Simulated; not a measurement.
# As2S: a trial structure relaxed, part 4 of 4

Aim: relax a trial structure of As2S and see where it ends, then test the end with a random kick.

DFT PBE, scalar-relativistic, plane waves, PAW.

## 8. Final relaxation (after the kick)

The input, input.yaml:

```yaml
crystal:
  lattice:
    - [3.8815840121, 0.0, 0.0]
    - [0.0, 8.2473546828, 0.0]
    - [-1.7711227013, 0.0, 4.7917645045]
  atoms:
    - { symbol: As, position: [0.0168023779, 0.7070547131, 0.53060712] }
    - { symbol: As, position: [0.9831976221, 0.2070547131, 0.46939288] }
    - { symbol: As, position: [0.57220033, 0.0345695931, 0.6551805365] }
    - { symbol: As, position: [0.42779967, 0.5345695931, 0.3448194635] }
    - { symbol: S, position: [0.2584481111, 0.5084166786, 0.8730367816] }
    - { symbol: S, position: [0.7415518889, 0.0084166786, 0.1269632184] }
basis:
  ecutwfc: 420
kpoints:
  mp_grid: { grid: [10, 6, 8] }
hamiltonian:
  xc: pbe
scf:
  occupations: { method: gaussian, width: 0.01 }
output:
  forces: true
  stress: true
  eigenvalues: true
relax:
  adjacent_minimum: "off"
  f_tol: 0.01
  max_steps: 80
  cell: { stress_tol: 0.05 }
```

The run is started by

```
$ dft run input.yaml --threads 1 --pin off --max-ram 2560MiB --backend cpu --events-out ev --progress --plain --runs-dir out
```

The log of the run:

```text
Warning: RAYON_NUM_THREADS=1 ignored (pool sized by the plan → 1); use --threads N
Engine: dft, x86_64-unknown-linux-gnu
Pseudopotentials: kind: paw
Pseudopotential: As, paw, valence charge 15, recommended cutoff 420 eV (normal), As.paw
Pseudopotential: S, paw, valence charge 6, recommended cutoff 420 eV (normal), S.paw
Functional definition: PBE
  parameter kappa = 0.804
  parameter beta = 0.06672455060314922
  exchange = pbe_x(kappa = kappa, mu = beta*pi^2/3)
  correlation = pbe_c(beta = beta)
Crystal: 6 atoms, lattice volume = 153.398 Å³
Basis set: ecut = 420 eV, 3011 PW (Γ), exchange–correlation on 54×120×72 points (8 copies of the dense FFT grid, shifted against one another)
Bands: 44, of which v1, the nominal top of the filled ones, is band 36 counted from 1 (35 counted from 0)
Symmetry: 2 space group operations
Space group: P21 (ITA 4), of the structure as read, at distance tolerance 5.4e-5 Å
k-points: 168 of 480 (time reversal used)
Non-local potential: As, projectors of the file, l = 0: 2, l = 1: 2, l = 2: 3, l = 3: 1
Non-local potential: S, projectors of the file, l = 0: 2, l = 1: 2, l = 2: 2
PAW form: soft (Blöchl's): semilocal exchange-correlation on the pseudo side does not see the compensation charge
PAW one-centre angular grid: As, 590 points (default); XC on 64 Gauss nodes
PAW one-centre angular grid: S, 110 points (default); XC on 64 Gauss nodes
Initial density: superposition of atomic densities (neutral atoms: chi_scale 0, normalization atom), corrected by the library's trained network
Initial wavefunctions: pseudopotential atomic-orbital guess
Functional: x = pbe(κ = 0.804, μ = 0.2195149727645171), c = pbe(β = 0.06672455060314922)
SCF iter   1: F=—  HF=-21228.213690 eV  |F-HF|=—  |Δ(HF+E_count)|=         —  Δρ=2.40e-3  dr2=1.08e-2  ethr=1.77e-3  ⟨swp⟩=6.1  Hψ=28605  notcnv=0
preconditioner: auto → Resta (q_TF=auto, 2.405 Å⁻¹)  ε∞=4.6  [insulator: Δε(μ)=0.031 eV  Ē_g=8.993 eV  σ=0.010 eV  W_gap=0.97  n_scr=36 (ndim 8)  ℏωp=17.0 eV  f_vac=0.093  D(μ)=0.15/eV (n_scr^D=0)  ε∞_Penn≈4.6]
SCF iter   2: F=—  HF=-21228.212263 eV  |F-HF|=—  |Δ(HF+E_count)|=   1.43e-3  Δρ=1.24e-3  dr2=2.20e-3  ethr=1.50e-5  ⟨swp⟩=2.4  Hψ=10024  notcnv=0  defer=401
SCF iter   3: F=—  HF=-21228.212828 eV  |F-HF|=—  |Δ(HF+E_count)|=   5.65e-4  Δρ=3.45e-4  dr2=2.25e-4  ethr=3.06e-6  ⟨swp⟩=3.0  Hψ=13983  notcnv=0  defer=401
SCF iter   4: F=—  HF=-21228.212908 eV  |F-HF|=—  |Δ(HF+E_count)|=   8.03e-5  Δρ=1.13e-4  dr2=3.00e-5  ethr=3.13e-7  ⟨swp⟩=2.0  Hψ=12985  notcnv=0  defer=401
SCF iter   5: F=—  HF=-21228.212867 eV  |F-HF|=—  |Δ(HF+E_count)|=   4.13e-5  Δρ=4.54e-5  dr2=4.50e-6  ethr=4.16e-8  ⟨swp⟩=2.0  Hψ=12703  notcnv=0  defer=401
SCF iter   6: F=—  HF=-21228.212873 eV  |F-HF|=—  |Δ(HF+E_count)|=   6.64e-6  Δρ=1.20e-5  dr2=3.76e-7  ethr=6.25e-9  ⟨swp⟩=2.0  Hψ=9677  notcnv=0  defer=401
SCF iter   7: F=-21228.212874 eV  HF=-21228.212874 eV  |F-HF|=4.62e-8  |Δ(HF+E_count)|=   5.54e-7  Δρ=5.03e-6  dr2=5.24e-8  ethr=1.39e-10  ⟨swp⟩=8.3  Hψ=32996  notcnv=0
SCF 1 converged in 7 iterations: F = -21228.212874 eV  dr2 = 5.24e-8
relax step   1: F+E_penalty+E_count = -21228.21287376 eV  Δ(F+E_penalty+E_count) = +0.000e0 eV  max|allowed force component| = 2.090e-2 eV/Å  Δτ_max = 0.0000 Å  P = +0.009 GPa  Ω = 153.398 Å³  (7 SCF iters, dr2 threshold 1.00e-7 eV, accepted)
Crystal: 6 atoms, lattice volume = 153.265 Å³
Basis set: ecut = 420 eV, 3019 PW (Γ), exchange–correlation on 54×120×72 points (8 copies of the dense FFT grid, shifted against one another)
Initial density: handed on by an earlier stage of this run
Initial wavefunctions: those handed on with the density
iter 1 solved again at ethr=1.45e-6 eV; its pass at ethr=3.10e-3 eV (dr2=1.04e-3 eV) is discarded
SCF iter   1: F=—  HF=-21228.213318 eV  |F-HF|=—  |Δ(HF+E_count)|=         —  Δρ=1.14e-3  dr2=1.08e-3  ethr=1.45e-6  ⟨swp⟩=3.3  Hψ=36575  notcnv=0
preconditioner: auto → Resta (q_TF=auto, 2.406 Å⁻¹)  ε∞=4.6  [insulator: Δε(μ)=0.032 eV  Ē_g=8.988 eV  σ=0.010 eV  W_gap=0.97  n_scr=36 (ndim 8)  ℏωp=17.0 eV  f_vac=0.094  D(μ)=0.08/eV (n_scr^D=0)  ε∞_Penn≈4.6]
SCF iter   2: F=—  HF=-21228.213263 eV  |F-HF|=—  |Δ(HF+E_count)|=   5.43e-5  Δρ=6.19e-4  dr2=3.08e-4  ethr=1.45e-6  ⟨swp⟩=1.9  Hψ=7979  notcnv=0
SCF iter   3: F=—  HF=-21228.213278 eV  |F-HF|=—  |Δ(HF+E_count)|=   1.43e-5  Δρ=6.70e-5  dr2=6.87e-6  ethr=4.27e-7  ⟨swp⟩=2.2  Hψ=10153  notcnv=0
SCF iter   4: F=—  HF=-21228.213211 eV  |F-HF|=—  |Δ(HF+E_count)|=   6.68e-5  Δρ=2.40e-5  dr2=1.27e-6  ethr=9.54e-9  ⟨swp⟩=2.0  Hψ=13440  notcnv=0
SCF iter   5: F=—  HF=-21228.213211 eV  |F-HF|=—  |Δ(HF+E_count)|=   1.46e-7  Δρ=8.77e-6  dr2=1.74e-7  ethr=1.76e-9  ⟨swp⟩=2.0  Hψ=13438  notcnv=0
SCF iter   6: F=-21228.213211 eV  HF=-21228.213211 eV  |F-HF|=2.55e-8  |Δ(HF+E_count)|=   1.89e-7  Δρ=3.05e-6  dr2=2.48e-8  ethr=6.40e-11  ⟨swp⟩=4.0  Hψ=22849  notcnv=0
SCF 2 converged in 6 iterations: F = -21228.213211 eV  dr2 = 2.48e-8
relax step   2: F+E_penalty+E_count = -21228.21321135 eV  Δ(F+E_penalty+E_count) = -3.376e-4 eV  max|allowed force component| = 2.911e-2 eV/Å  Δτ_max = 0.0198 Å  P = -0.013 GPa  Ω = 153.265 Å³  energy of the carried Pulay correction = +1.189e-5 eV  (6 SCF iters, dr2 threshold 4.61e-8 eV, accepted)
Crystal: 6 atoms, lattice volume = 153.581 Å³
Basis set: ecut = 420 eV, 3021 PW (Γ), exchange–correlation on 54×120×72 points (8 copies of the dense FFT grid, shifted against one another)
iter 1 solved again at ethr=1.93e-7 eV; its pass at ethr=3.10e-3 eV (dr2=1.39e-4 eV) is discarded
SCF iter   1: F=—  HF=-21228.213566 eV  |F-HF|=—  |Δ(HF+E_count)|=         —  Δρ=4.51e-4  dr2=1.53e-4  ethr=1.93e-7  ⟨swp⟩=2.9  Hψ=33379  notcnv=0
preconditioner: auto → Resta (q_TF=auto, 2.405 Å⁻¹)  ε∞=4.6  [insulator: Δε(μ)=0.038 eV  Ē_g=8.986 eV  σ=0.010 eV  W_gap=0.99  n_scr=36 (ndim 8)  ℏωp=16.9 eV  f_vac=0.095  D(μ)=0.03/eV (n_scr^D=0)  ε∞_Penn≈4.6]
SCF iter   2: F=—  HF=-21228.213560 eV  |F-HF|=—  |Δ(HF+E_count)|=   5.85e-6  Δρ=2.46e-4  dr2=4.51e-5  ethr=1.93e-7  ⟨swp⟩=1.0  Hψ=7392  notcnv=0
SCF iter   3: F=—  HF=-21228.213493 eV  |F-HF|=—  |Δ(HF+E_count)|=   6.73e-5  Δρ=2.40e-5  dr2=9.07e-7  ethr=6.27e-8  ⟨swp⟩=2.1  Hψ=10726  notcnv=0
SCF iter   4: F=—  HF=-21228.213493 eV  |F-HF|=—  |Δ(HF+E_count)|=   5.60e-8  Δρ=9.70e-6  dr2=1.60e-7  ethr=1.26e-9  ⟨swp⟩=2.0  Hψ=13440  notcnv=0
SCF iter   5: F=-21228.213493 eV  HF=-21228.213493 eV  |F-HF|=2.18e-8  |Δ(HF+E_count)|=   5.78e-8  Δρ=3.55e-6  dr2=2.07e-8  ethr=7.36e-11  ⟨swp⟩=4.0  Hψ=25082  notcnv=0
SCF 3 converged in 5 iterations: F = -21228.213493 eV  dr2 = 2.07e-8
relax step   3: F+E_penalty+E_count = -21228.21349305 eV  Δ(F+E_penalty+E_count) = -2.817e-4 eV  max|allowed force component| = 1.919e-2 eV/Å  Δτ_max = 0.0062 Å  P = -0.017 GPa  Ω = 153.581 Å³  energy of the carried Pulay correction = -1.638e-5 eV  (5 SCF iters, dr2 threshold 5.30e-8 eV, accepted)
Crystal: 6 atoms, lattice volume = 154.149 Å³
Basis set: ecut = 420 eV, 3033 PW (Γ), exchange–correlation on 54×120×72 points (8 copies of the dense FFT grid, shifted against one another)
iter 1 solved again at ethr=1.61e-7 eV; its pass at ethr=3.10e-3 eV (dr2=1.16e-4 eV) is discarded
SCF iter   1: F=—  HF=-21228.213773 eV  |F-HF|=—  |Δ(HF+E_count)|=         —  Δρ=3.71e-4  dr2=1.16e-4  ethr=1.61e-7  ⟨swp⟩=3.0  Hψ=34869  notcnv=0
preconditioner: auto → Resta (q_TF=auto, 2.403 Å⁻¹)  ε∞=4.5  [insulator: Δε(μ)=0.048 eV  Ē_g=8.980 eV  σ=0.010 eV  W_gap=1.00  n_scr=36 (ndim 8)  ℏωp=16.9 eV  f_vac=0.096  D(μ)=0.00/eV (n_scr^D=0)  ε∞_Penn≈4.5]
SCF iter   2: F=—  HF=-21228.213769 eV  |F-HF|=—  |Δ(HF+E_count)|=   4.58e-6  Δρ=2.01e-4  dr2=3.22e-5  ethr=1.61e-7  ⟨swp⟩=1.0  Hψ=7392  notcnv=0
SCF iter   3: F=—  HF=-21228.213699 eV  |F-HF|=—  |Δ(HF+E_count)|=   6.99e-5  Δρ=3.09e-5  dr2=1.74e-6  ethr=4.47e-8  ⟨swp⟩=2.7  Hψ=13615  notcnv=0
SCF iter   4: F=—  HF=-21228.213698 eV  |F-HF|=—  |Δ(HF+E_count)|=   4.64e-7  Δρ=1.01e-5  dr2=2.14e-7  ethr=2.41e-9  ⟨swp⟩=2.0  Hψ=13440  notcnv=0
SCF iter   5: F=—  HF=-21228.213699 eV  |F-HF|=—  |Δ(HF+E_count)|=   9.12e-8  Δρ=3.88e-6  dr2=3.38e-8  ethr=2.97e-10  ⟨swp⟩=2.0  Hψ=13139  notcnv=0
SCF iter   6: F=-21228.213699 eV  HF=-21228.213699 eV  |F-HF|=6.80e-10  |Δ(HF+E_count)|=   3.52e-8  Δρ=1.04e-6  dr2=3.04e-9  ethr=3.20e-11  ⟨swp⟩=4.0  Hψ=23089  notcnv=0
SCF 4 converged in 6 iterations: F = -21228.213699 eV  dr2 = 3.04e-9
relax step   4: F+E_penalty+E_count = -21228.21369859 eV  Δ(F+E_penalty+E_count) = -2.055e-4 eV  max|allowed force component| = 1.108e-2 eV/Å  Δτ_max = 0.0061 Å  P = -0.039 GPa  Ω = 154.149 Å³  energy of the carried Pulay correction = -6.692e-5 eV  (6 SCF iters, dr2 threshold 2.30e-8 eV, accepted)
Crystal: 6 atoms, lattice volume = 154.644 Å³
Basis set: ecut = 420 eV, 3041 PW (Γ), exchange–correlation on 54×120×72 points (8 copies of the dense FFT grid, shifted against one another)
iter 1 solved again at ethr=2.22e-7 eV; its pass at ethr=3.10e-3 eV (dr2=1.60e-4 eV) is discarded
SCF iter   1: F=—  HF=-21228.213877 eV  |F-HF|=—  |Δ(HF+E_count)|=         —  Δρ=4.14e-4  dr2=1.59e-4  ethr=2.22e-7  ⟨swp⟩=3.0  Hψ=35258  notcnv=0
preconditioner: auto → Resta (q_TF=auto, 2.402 Å⁻¹)  ε∞=4.5  [insulator: Δε(μ)=0.061 eV  Ē_g=8.978 eV  σ=0.010 eV  W_gap=1.00  n_scr=36 (ndim 8)  ℏωp=16.9 eV  f_vac=0.098  D(μ)=0.00/eV (n_scr^D=0)  ε∞_Penn≈4.5]
SCF iter   2: F=—  HF=-21228.213867 eV  |F-HF|=—  |Δ(HF+E_count)|=   1.04e-5  Δρ=2.22e-4  dr2=4.28e-5  ethr=2.22e-7  ⟨swp⟩=1.0  Hψ=7397  notcnv=0
SCF iter   3: F=—  HF=-21228.213790 eV  |F-HF|=—  |Δ(HF+E_count)|=   7.70e-5  Δρ=3.85e-5  dr2=2.63e-6  ethr=5.95e-8  ⟨swp⟩=2.8  Hψ=13346  notcnv=0
SCF iter   4: F=—  HF=-21228.213790 eV  |F-HF|=—  |Δ(HF+E_count)|=   1.29e-7  Δρ=1.20e-5  dr2=2.76e-7  ethr=3.66e-9  ⟨swp⟩=2.0  Hψ=13440  notcnv=0
SCF iter   5: F=—  HF=-21228.213790 eV  |F-HF|=—  |Δ(HF+E_count)|=   1.36e-7  Δρ=4.65e-6  dr2=4.03e-8  ethr=3.84e-10  ⟨swp⟩=2.0  Hψ=13440  notcnv=0
SCF iter   6: F=-21228.213790 eV  HF=-21228.213790 eV  |F-HF|=1.61e-9  |Δ(HF+E_count)|=   4.65e-8  Δρ=1.31e-6  dr2=5.05e-9  ethr=1.67e-11  ⟨swp⟩=4.0  Hψ=26150  notcnv=0
SCF 5 converged in 6 iterations: F = -21228.213790 eV  dr2 = 5.05e-9
relax step   5: F+E_penalty+E_count = -21228.21378990 eV  Δ(F+E_penalty+E_count) = -9.131e-5 eV  max|allowed force component| = 4.237e-3 eV/Å  Δτ_max = 0.0067 Å  P = -0.016 GPa  Ω = 154.644 Å³  energy of the carried Pulay correction = -1.108e-4 eV  (6 SCF iters, dr2 threshold 1.21e-8 eV, accepted)
Initial wavefunctions: pseudopotential atomic-orbital guess (no wavefunctions were taken with the density)
iter 1 solved again at ethr=2.84e-8 eV; its pass at ethr=3.10e-3 eV (dr2=2.05e-5 eV) is discarded
SCF iter   1: F=—  HF=-21228.213991 eV  |F-HF|=—  |Δ(HF+E_count)|=         —  Δρ=1.14e-5  dr2=2.29e-8  ethr=2.84e-8  ⟨swp⟩=3.0  Hψ=47186  notcnv=0
SCF iter   2: F=—  HF=-21228.213915 eV  |F-HF|=—  |Δ(HF+E_count)|=   7.56e-5  Δρ=6.02e-6  dr2=8.32e-9  ethr=3.18e-11  ⟨swp⟩=2.0  Hψ=13444  notcnv=0
SCF iter   3: F=—  HF=-21228.213916 eV  |F-HF|=—  |Δ(HF+E_count)|=   1.04e-6  Δρ=1.70e-6  dr2=1.36e-9  ethr=1.16e-11  ⟨swp⟩=2.0  Hψ=9912  notcnv=0
SCF iter   4: F=—  HF=-21228.213916 eV  |F-HF|=—  |Δ(HF+E_count)|=   7.12e-8  Δρ=2.89e-7  dr2=2.10e-10  ethr=1.89e-12  ⟨swp⟩=2.0  Hψ=12612  notcnv=0
SCF iter   5: F=-21228.213916 eV  HF=-21228.213916 eV  |F-HF|=5.82e-11  |Δ(HF+E_count)|=  7.71e-10  Δρ=1.27e-7  dr2=5.62e-11  ethr=1.00e-12  ⟨swp⟩=4.0  Hψ=24882  notcnv=0
SCF 6 converged in 5 iterations: F = -21228.213916 eV  dr2 = 5.62e-11
relax step   6: F+E_penalty+E_count = -21228.21391631 eV  Δ(F+E_penalty+E_count) = -1.264e-4 eV  max|allowed force component| = 4.254e-3 eV/Å  Δτ_max = 0.0000 Å  P = -0.015 GPa  Ω = 154.644 Å³  stress off target by 3.15e-2 GPa  SCF on the basis re-selected at this cell (its energy is not comparable with the rows above)  (5 SCF iters)
basis re-selected at this cell: Δ(F+E_penalty+E_count) = -1.264e-4 eV, ΔP = +0.001 GPa vs the last step (what re-selecting the basis moved, of the pressure what is left beyond the Pulay correction that the steps carried, after the strain that the cell walked since its last selection, with what the two solves' SCF thresholds leave and, on support functions, any second-order correction that the steps lacked; it is no measure of the basis error at this ecutwfc). This SCF's stress stands 3.15e-2 GPa from its target on what of the cell is left free (relax.cell.stress_tol is 5.00e-2 GPa) and its largest allowed force component is 4.25e-3 eV/Å (relax.f_tol is 1.00e-2 eV/Å): within both
SCF converged after 5 iterations
Free energy (F): -21228.213916 eV
Harris-Foulkes:  -21228.213916 eV  (|F-HF|=5.82e-11)
Internal energy: -21228.213916 eV  (E = F + TS)
E sigma→0 (E₀):  -21228.213916 eV
Fermi energy:    6.535836 eV
--- Per-component energies (eV) ---
  E_band       = -1174.343670
  E_kinetic    = 617.550371
  E_local      = -8891.083977  (includes V_loc(G=0)·N_el)
  E_nonlocal   = -2625.298479
  E_hartree    = 4644.267700
  E_xc         = -507.977563
  E_vxc        = -487.190310  (∫ρ·V_xc dr)
  E_paw        = -8538.151939  (= ΣΔE_a)
  E_vpaw       = 923.143182  (= ΣTr[D̂ρ^β])
  E_aug_tail   = 0.000034  (compensation charges beyond the density's cutoff)
  E_ewald      = -5927.520063
  E_smearing   = -0.000000  (= −TS)
  E_closure    = -0.000000  (closes the sum)
  Σ components = -21228.213916   (vs F -21228.213916, Δ=0.00e0)
--- Forces (eV/Å), atoms counted from 1 ---
  atom   1  As     0.00307347    -0.00425412     0.00119126
  atom   2  As    -0.00307347    -0.00425412    -0.00119126
  atom   3  As    -0.00121568     0.00223517    -0.00089841
  atom   4  As     0.00121568     0.00223517     0.00089841
  atom   5  S     -0.00259287     0.00201952    -0.00092818
  atom   6  S      0.00259287     0.00201952     0.00092818
  max |Σ_I F_I| component: 1.12e-6 eV/Å
--- Stress (GPa, compression-positive) ---
       -0.021307       0.000000      -0.016180
        0.000000      -0.019036      -0.000000
       -0.016180      -0.000000      -0.005667
  P = ⅓ Tr σ = -0.0153 GPa (-0.153 kbar)
--- Band table (eV; the first three rows and the last of 168) ---
  k-point 0: bands = ["-29.6670", "-29.6660", "-29.6548", "-29.6544", "-29.6413", "-29.6408", "-29.6326", "-29.6323", "-29.6103", "-29.6097", "-29.5876", "-29.5865", "-29.5744", "-29.5714", "-29.5569", "-29.5561", "-29.5190", "-29.5189", "-29.4997", "-29.4956", "-8.4118", "-8.0352", "-4.4215", "-4.0636", "-2.9325", "-2.4240", "0.5121", "2.0269", "2.7183", "3.6495", "3.9703", "4.2552", "4.2855", "4.7891", "4.8163", "6.1535", "6.8551", "7.8985", "8.6621", "8.9250", "9.5204", "10.5683", "10.8545", "10.9203"]
  k-point 1: bands = ["-29.6669", "-29.6659", "-29.6548", "-29.6544", "-29.6413", "-29.6409", "-29.6326", "-29.6323", "-29.6103", "-29.6097", "-29.5876", "-29.5866", "-29.5744", "-29.5714", "-29.5569", "-29.5561", "-29.5190", "-29.5189", "-29.4997", "-29.4956", "-8.3301", "-7.9582", "-4.6890", "-4.5974", "-2.7770", "-2.0311", "0.8700", "2.1083", "2.7097", "3.4598", "3.5207", "4.0609", "4.6187", "5.0337", "5.1421", "6.1706", "6.7108", "7.9674", "8.6030", "9.0707", "9.3071", "10.3737", "10.6724", "10.9302"]
  k-point 2: bands = ["-29.6666", "-29.6656", "-29.6547", "-29.6544", "-29.6415", "-29.6410", "-29.6327", "-29.6323", "-29.6103", "-29.6097", "-29.5877", "-29.5867", "-29.5744", "-29.5714", "-29.5569", "-29.5561", "-29.5190", "-29.5189", "-29.4997", "-29.4956", "-8.0883", "-7.7338", "-5.4542", "-5.2916", "-2.6439", "-1.3278", "1.5986", "2.2528", "2.6663", "3.1931", "3.4578", "3.7941", "4.5572", "5.4631", "5.6194", "6.4464", "6.5663", "7.8519", "8.4045", "8.7761", "9.3064", "9.9910", "10.3168", "10.7156"]
  k-point 167: bands = ["-29.6705", "-29.6705", "-29.6539", "-29.6539", "-29.6362", "-29.6362", "-29.6256", "-29.6256", "-29.6008", "-29.6008", "-29.5963", "-29.5963", "-29.5554", "-29.5554", "-29.5517", "-29.5517", "-29.5272", "-29.5272", "-29.5183", "-29.5183", "-7.2894", "-7.2894", "-4.9299", "-4.9299", "-3.1938", "-3.1938", "1.5089", "1.5089", "2.3502", "2.3502", "3.5406", "3.5406", "3.8953", "3.8953", "5.0786", "5.0786", "7.7682", "7.7682", "8.2879", "8.2879", "9.8742", "9.8742", "11.1926", "11.1926"]
--- Relaxed structure (5 steps of the walk, 5 accepted, 1 SCFs on fresh bases) ---
  F+E_penalty+E_count = -21228.21391631 eV   max|allowed force component| = 4.254e-3 eV/Å   (the final SCF, on the basis selected at the relaxed cell)
  cell:  # Å, volume = 154.6435 Å³
    - [3.870595117546336, 4.270835587203985e-18, 0.0030927864870478033]
    - [9.074412860779328e-18, 8.352438265337646, 7.295681239679183e-19]
    - [-1.7622905892014469, -1.5248501443594085e-18, 4.782035892448661]
  atoms:
    - { symbol: As, position: [0.018852000816552777, 0.705988609652239, 0.5352445605954473] }
    - { symbol: As, position: [0.9811479991834472, 0.205988609652239, 0.46475543940455255] }
    - { symbol: As, position: [0.5709698492985367, 0.0353544890499737, 0.6521865943703139] }
    - { symbol: As, position: [0.4290301507014635, 0.5353544890499737, 0.3478134056296861] }
    - { symbol: S, position: [0.25698648670267277, 0.5086978860977871, 0.875463610273388] }
    - { symbol: S, position: [0.7430135132973273, 0.008697886097787271, 0.12453638972661206] }
```

Run time: 2.7 min. Hardware: 1 thread of AMD EPYC 9R45 (Zen 5), shared host; peak memory 1 GiB.

Step by step:

```csv
step,E - E(step 1) (eV/cell),largest force component (eV/Å),pressure (GPa),volume (Å³)
1,0.0000,0.0209,0.01,153.40
2,-0.0003,0.0291,-0.01,153.26
3,-0.0006,0.0192,-0.02,153.58
4,-0.0008,0.0111,-0.04,154.15
5,-0.0009,0.0042,-0.02,154.64
6,-0.0010,0.0043,-0.02,154.64
```

Step 1 is the start. Step 6 repeats the geometry before it on a plane-wave basis chosen anew for that cell, so its energy need not be comparable with the rows above.

|  | before | after | change |
| --- | --- | --- | --- |
| a (Å) | 3.882 | 3.871 | -0.3 % |
| b (Å) | 8.247 | 8.352 | +1.3 % |
| c (Å) | 5.109 | 5.096 | -0.2 % |
| β (°) | 110.29 | 110.18 | -0.1 % |
| volume (Å³/atom) | 25.57 | 25.77 | +0.8 % |
| shortest distance (Å) | 2.278 | 2.276 | -0.1 % |
| space group (0.01 Å) | P2_1 | P2_1 | same |

The run keeps the 2 symmetry operations of the start, so it could not have lowered the symmetry.

## 9. Changed: mp_grid.grid [8, 5, 6], xc revpbe, scf.algorithm density_mixing

The input, input.yaml:

```yaml
crystal:
  lattice:
    - [3.8705951175, 0.0, 0.0030927865]
    - [0.0, 8.3524382653, 0.0]
    - [-1.7622905892, 0.0, 4.7820358924]
  atoms:
    - { symbol: As, position: [0.0188520008, 0.7059886097, 0.5352445606] }
    - { symbol: As, position: [0.9811479992, 0.2059886097, 0.4647554394] }
    - { symbol: As, position: [0.5709698493, 0.035354489, 0.6521865944] }
    - { symbol: As, position: [0.4290301507, 0.535354489, 0.3478134056] }
    - { symbol: S, position: [0.2569864867, 0.5086978861, 0.8754636103] }
    - { symbol: S, position: [0.7430135133, 0.0086978861, 0.1245363897] }
basis:
  ecutwfc: 420
kpoints:
  mp_grid: { grid: [8, 5, 6] }
hamiltonian:
  xc: revpbe
scf:
  occupations: { method: gaussian, width: 0.01 }
  algorithm: density_mixing
output:
  forces: true
  eigenvalues: true
  stress: true
```

The run is started by

```
$ dft run input.yaml --threads 1 --pin off --max-ram 2560MiB --backend cpu --events-out ev --progress --plain --runs-dir out
```

The log of the run, cut to the lines that bear on the results:

```text
Warning: RAYON_NUM_THREADS=1 ignored (pool sized by the plan → 1); use --threads N
[...]
[... 3 set-up lines as earlier in the session ...]
Functional definition: revPBE
[...]
Crystal: 6 atoms, lattice volume = 154.644 Å³
[...]
  atom   3  As     0.00007421    -0.00969102     0.00770477
  atom   4  As    -0.00007421    -0.00969102    -0.00770477
  atom   5  S     -0.00464087     0.00813983     0.01679457
  atom   6  S      0.00464087     0.00813983    -0.01679457
[...]
--- Stress (GPa, compression-positive) ---
        1.082445       0.000000      -0.029967
        0.000000       1.090629       0.000000
       -0.029967       0.000000       1.299839
  P = ⅓ Tr σ = 1.1576 GPa (11.576 kbar)
--- Band table (eV; the first three rows and the last of 78) ---
[...]
```

It took 14 s on 1 thread of AMD EPYC 9R45 (Zen 5), shared host; peak memory 0.67 GiB.

```tsv
run	ending	energy change	pressure (GPa)	gap (eV)	force (eV/Å)	cycles	time
step 8	converged	-	0.0	0.06	0.01	-	2.7 min
variant	converged	not comparable	1.2	0.14	0.02	8	14 s
```

Total energies don't compare across a change of functional; the pressure goes from 0.0 to 1.2 GPa and the gap on the mesh goes from 0.06 to 0.14 eV. The k-point mesh changed too.

## 10. Results

The summary covers parts 1 to 4. Changes of volume or cell count from the first structure of part 1.

| quantity | value |
| --- | --- |
| symmetry at the first end (tolerance 0.05 Å) | space group P4/mmm (No. 123) |
| conventional cell | a = 3.873 Å, b = 3.873 Å, c = 4.220 Å, α = 90.00°, β = 90.00°, γ = 90.00° |
| volume | 21.10 Å³/atom |
| energy over the elements | +0.44 eV/atom |
| gap on the mesh | none (metal) |
| after the kick | space group P2_1 (No. 4), 25.77 Å³/atom, gap on the mesh 0.06 eV |
| energy gained by the kick | 362 meV/atom |

What this shows: The space group P4/mmm (No. 123) is kept, and the volume per atom shrinks by 3.4 % from the first guess. With a positive formation energy it can't be a ground state. The kick led to a structure 362 meV/atom lower, so the first end was a saddle point or a shallow minimum held by symmetry.
